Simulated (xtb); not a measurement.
# C2H6AlCl (SMILES C[CH2][AlH][Cl]) at 5 levels

We compute a comparison of 5 runs (GFN1-xTB) of C2H6AlCl. 

Program for the calculation: xtb 6.7.1 later snapshot.

### 1 The structure to begin with

The species is C2H6AlCl (10 atoms), meant as a singlet with charge 0. SMILES: `C[CH2][AlH][Cl]`. Geometry: a GFN2-xTB relaxation, a rough one for these elements and not checked as a minimum. This is one conformer, not always the lowest.

Bond lengths: C1–C2 1.541 Å, C2–Al3 2.006 Å, Al3–Cl4 2.025 Å, C1–H5 1.091 Å, C1–H6 1.090 Å, C1–H7 1.089 Å, C2–H8 1.097 Å, C2–H9 1.101 Å, Al3–H10 1.540 Å. Some angles: C1–C2–Al3 113.0°, C2–Al3–Cl4 124.8°, C1–C2–H8 109.2°, C1–C2–H9 107.7°, Al3–C2–H8 110.4°, Al3–C2–H9 111.1°, C2–C1–H5 110.7°, C2–C1–H6 111.2°, C2–C1–H7 110.7°, C2–Al3–H10 119.4°.

### 2 The energy at GFN1-xTB (ALPB ch2cl2) (run 1)

.CHRG

```
0
```

.UHF

```
0
```

mol.coord

```
$coord
     -1.885190781927      1.587199869334      0.411733528033  c
      0.063891640274     -0.370877649219      1.329856965683  c
      2.348098093415     -1.594853260139     -1.435568245094  al
      1.206004315475     -2.487011860836     -4.976593749202  cl
     -2.954851357510      0.855951448149     -1.190848711955  h
     -3.221264946560      2.066207647405      1.904919522668  h
     -0.949511788579      3.317622081654     -0.195057530584  h
      1.175163985121      0.445635214709      2.878959956345  h
     -0.981712721743     -1.949063524939      2.191553181251  h
      5.199354664773     -1.870828863380     -0.918936019883  h
$end
```

On the command line:

```bash
xtb mol.coord --gfn 1 --sp --alpb ch2cl2 | tee out.txt
```

What it wrote:

```text
* xtb version 6.7.1
[...]
      * Solvation model:               ALPB
        Solvent                        ch2cl2
[...]
        Solvent mass                       8.4930E+01 g/mol
[...]
          :  # basis functions                  40          :
[...]
          :  # electrons                        24          :
[...]
          :  Hamiltonian                  GFN1-xTB          :
[...]
          :  net charge                          0          :
          :  unpaired electrons                  0          :
[...]
   *** convergence criteria satisfied after 9 iterations ***
[...]
         ::                     SUMMARY                     ::
         :::::::::::::::::::::::::::::::::::::::::::::::::::::
         :: total energy             -13.066526835348 Eh    ::
         :: w/o Gsasa/hb/shift       -13.059638151803 Eh    ::
         :: gradient norm              0.042985781929 Eh/a0 ::
         :: HOMO-LUMO gap              5.205376424555 eV    ::
         ::.................................................::
         :: SCC energy               -13.180729773985 Eh    ::
         :: -> electrostatic           0.004772486262 Eh    ::
         :: -> Gsolv                  -0.007436770491 Eh    ::
         ::    -> Gelec               -0.000548086946 Eh    ::
         ::    -> Gsasa               -0.010228813943 Eh    ::
         ::    -> Ghb                  0.000000000000 Eh    ::
         ::    -> Gshift               0.003340130398 Eh    ::
         :: repulsion energy           0.117298023567 Eh    ::
         :: dispersion energy         -0.003095084930 Eh    ::
         :: halogen bond corr.         0.000000000000 Eh    ::
[...]
        12        2.0000           -0.4176287             -11.3643 (HOMO)
        13                         -0.2263346              -6.1589 (LUMO)
[...]
     #   Z sym  total        # sym  WBO       # sym  WBO       # sym  WBO
 ---------------------------------------------------------------------------
     1   6      3.998 --     2      1.006     6      0.981     7      0.973
                             5      0.967
     2   6      3.950 --     1      1.006     9      0.936     8      0.936
                             3      0.904    10      0.103
     3  13      3.213 --     4      1.272     2      0.904    10      0.831
     4  17      1.387 --     3      1.272
     5   1      1.003 --     1      0.967
     6   1      1.006 --     1      0.981
     7   1      1.003 --     1      0.973
     8   1      1.001 --     2      0.936
     9   1      1.001 --     2      0.936
    10   1      0.986 --     3      0.831     2      0.103
 ---------------------------------------------------------------------------
[...]
          | TOTAL ENERGY              -13.066526835348 Eh   |
          | GRADIENT NORM               0.042985781929 Eh/α |
          | HOMO-LUMO GAP               5.205376424555 eV   |
           -------------------------------------------------
[...]
```

Standard error:

```text
normal termination of xtb
```

Wall time 0.026 s (1 thread of Arm Neoverse V1, shared host).

### 3 A single-point energy at GFN1-xTB (ALPB cs2) (run 2)

coord

```
$coord
     -1.885190781927      1.587199869334      0.411733528033  c
      0.063891640274     -0.370877649219      1.329856965683  c
      2.348098093415     -1.594853260139     -1.435568245094  al
      1.206004315475     -2.487011860836     -4.976593749202  cl
     -2.954851357510      0.855951448149     -1.190848711955  h
     -3.221264946560      2.066207647405      1.904919522668  h
     -0.949511788579      3.317622081654     -0.195057530584  h
      1.175163985121      0.445635214709      2.878959956345  h
     -0.981712721743     -1.949063524939      2.191553181251  h
      5.199354664773     -1.870828863380     -0.918936019883  h
$end
```

On the command line:

```bash
xtb coord -u 0 --scc --gfn 1 --alpb cs2 > run.log
```

What it wrote (excerpt; [...] marks lines left out):

```text
* xtb version 6.7.1
[...]
      * Solvation model:               ALPB
        Solvent                        cs2
[...]
        Solvent mass                       7.6140E+01 g/mol
[...]
          :  # basis functions                  40          :
[...]
          :  # electrons                        24          :
[...]
          :  Hamiltonian                  GFN1-xTB          :
[...]
          :  net charge                          0          :
          :  unpaired electrons                  0          :
[...]
   *** convergence criteria satisfied after 9 iterations ***
[...]
         ::                     SUMMARY                     ::
         :::::::::::::::::::::::::::::::::::::::::::::::::::::
         :: total energy             -13.065439471160 Eh    ::
         :: w/o Gsasa/hb/shift       -13.059525688246 Eh    ::
         :: gradient norm              0.042495305889 Eh/a0 ::
         :: HOMO-LUMO gap              5.214441693144 eV    ::
         ::.................................................::
         :: SCC energy               -13.179642409797 Eh    ::
         :: -> electrostatic           0.004747893693 Eh    ::
         :: -> Gsolv                  -0.006315183858 Eh    ::
         ::    -> Gelec               -0.000401400944 Eh    ::
         ::    -> Gsasa               -0.011417092173 Eh    ::
         ::    -> Ghb                  0.000000000000 Eh    ::
         ::    -> Gshift               0.005503309259 Eh    ::
         :: repulsion energy           0.117298023567 Eh    ::
         :: dispersion energy         -0.003095084930 Eh    ::
         :: halogen bond corr.         0.000000000000 Eh    ::
[...]
        12        2.0000           -0.4189020             -11.3989 (HOMO)
        13                         -0.2272748              -6.1845 (LUMO)
[...]
          | TOTAL ENERGY              -13.065439471160 Eh   |
          | GRADIENT NORM               0.042495305889 Eh/α |
          | HOMO-LUMO GAP               5.214441693144 eV   |
           -------------------------------------------------
[...]
```

Standard error:

```text
normal termination of xtb
```

It took 0.026 s on 1 thread of Arm Neoverse V1, shared host.

Runs 3 to 4 aren't shown in full; the table further down has their settings and results.

### 4 The energy at GFN1-xTB (ALPB octanol) (run 5)

.CHRG is that of step 2.

.UHF is that of step 2.

struc.tmol

```
$coord
     -1.885190781927      1.587199869334      0.411733528033  c
      0.063891640274     -0.370877649219      1.329856965683  c
      2.348098093415     -1.594853260139     -1.435568245094  al
      1.206004315475     -2.487011860836     -4.976593749202  cl
     -2.954851357510      0.855951448149     -1.190848711955  h
     -3.221264946560      2.066207647405      1.904919522668  h
     -0.949511788579      3.317622081654     -0.195057530584  h
      1.175163985121      0.445635214709      2.878959956345  h
     -0.981712721743     -1.949063524939      2.191553181251  h
      5.199354664773     -1.870828863380     -0.918936019883  h
$end
```

On the command line:

```bash
xtb struc.tmol --scc --alpb octanol --gfn 1 > struc.out
```

What it wrote (excerpt; [...] marks lines left out):

```text
* xtb version 6.7.1
[...]
      * Solvation model:               ALPB
        Solvent                        octanol
[...]
        Solvent mass                       1.3023E+02 g/mol
[...]
          :  # basis functions                  40          :
[...]
          :  # electrons                        24          :
[...]
          :  Hamiltonian                  GFN1-xTB          :
[...]
          :  net charge                          0          :
          :  unpaired electrons                  0          :
[...]
   *** convergence criteria satisfied after 9 iterations ***
[...]
         ::                     SUMMARY                     ::
         :::::::::::::::::::::::::::::::::::::::::::::::::::::
         :: total energy             -13.066307242933 Eh    ::
         :: w/o Gsasa/hb/shift       -13.059468518694 Eh    ::
         :: gradient norm              0.043031734613 Eh/a0 ::
         :: HOMO-LUMO gap              5.201447388151 eV    ::
         ::.................................................::
         :: SCC energy               -13.180510181571 Eh    ::
         :: -> electrostatic           0.004925551812 Eh    ::
         :: -> Gsolv                  -0.007274141343 Eh    ::
         ::    -> Gelec               -0.000435417104 Eh    ::
         ::    -> Gsasa               -0.009281878534 Eh    ::
         ::    -> Ghb                 -0.000739853248 Eh    ::
         ::    -> Gshift               0.003183007543 Eh    ::
         :: repulsion energy           0.117298023567 Eh    ::
         :: dispersion energy         -0.003095084930 Eh    ::
         :: halogen bond corr.         0.000000000000 Eh    ::
[...]
        12        2.0000           -0.4162427             -11.3265 (HOMO)
        13                         -0.2250930              -6.1251 (LUMO)
[...]
          | TOTAL ENERGY              -13.066307242933 Eh   |
          | GRADIENT NORM               0.043031734613 Eh/α |
          | HOMO-LUMO GAP               5.201447388151 eV   |
           -------------------------------------------------
[...]
```

Standard error:

```text
normal termination of xtb
```

Wall time 0.026 s (1 thread of Arm Neoverse V1, shared host).

### 5 Overview of the runs

```csv
run,level,energy (Eh),dipole moment (D),HOMO energy (eV),LUMO energy (eV),wall time
1,GFN1-xTB (ALPB ch2cl2),-13.066527,2.65,-11.36,-6.16,0.026 s
2,GFN1-xTB (ALPB cs2),-13.065439,2.61,-11.40,-6.18,0.026 s
3,GFN1-xTB (ALPB hexadecane),-13.065148,2.56,-11.39,-6.17,0.026 s
4,GFN1-xTB (ALPB nitromethane),-13.064571,2.67,-11.37,-6.17,0.026 s
5,GFN1-xTB (ALPB octanol),-13.066307,2.69,-11.33,-6.13,0.026 s
```

### 6 Outcome

| quantity | value |
| --- | --- |
| run 5: total energy | -13.06631 Eh |
| run 5: dipole moment | 2.69 D |
| run 5: HOMO energy | -11.33 eV |
| run 5: LUMO energy | -6.13 eV |
| run 5: HOMO–LUMO gap | 5.20 eV |
| run 5: dispersion energy | -8.13 kJ/mol |
| run 5: solvent term in the energy | -19.1 kJ/mol |

In words: Over the runs the total energy spans 0.053 eV. All runs together took 0.13 s, the longest 0.026 s.
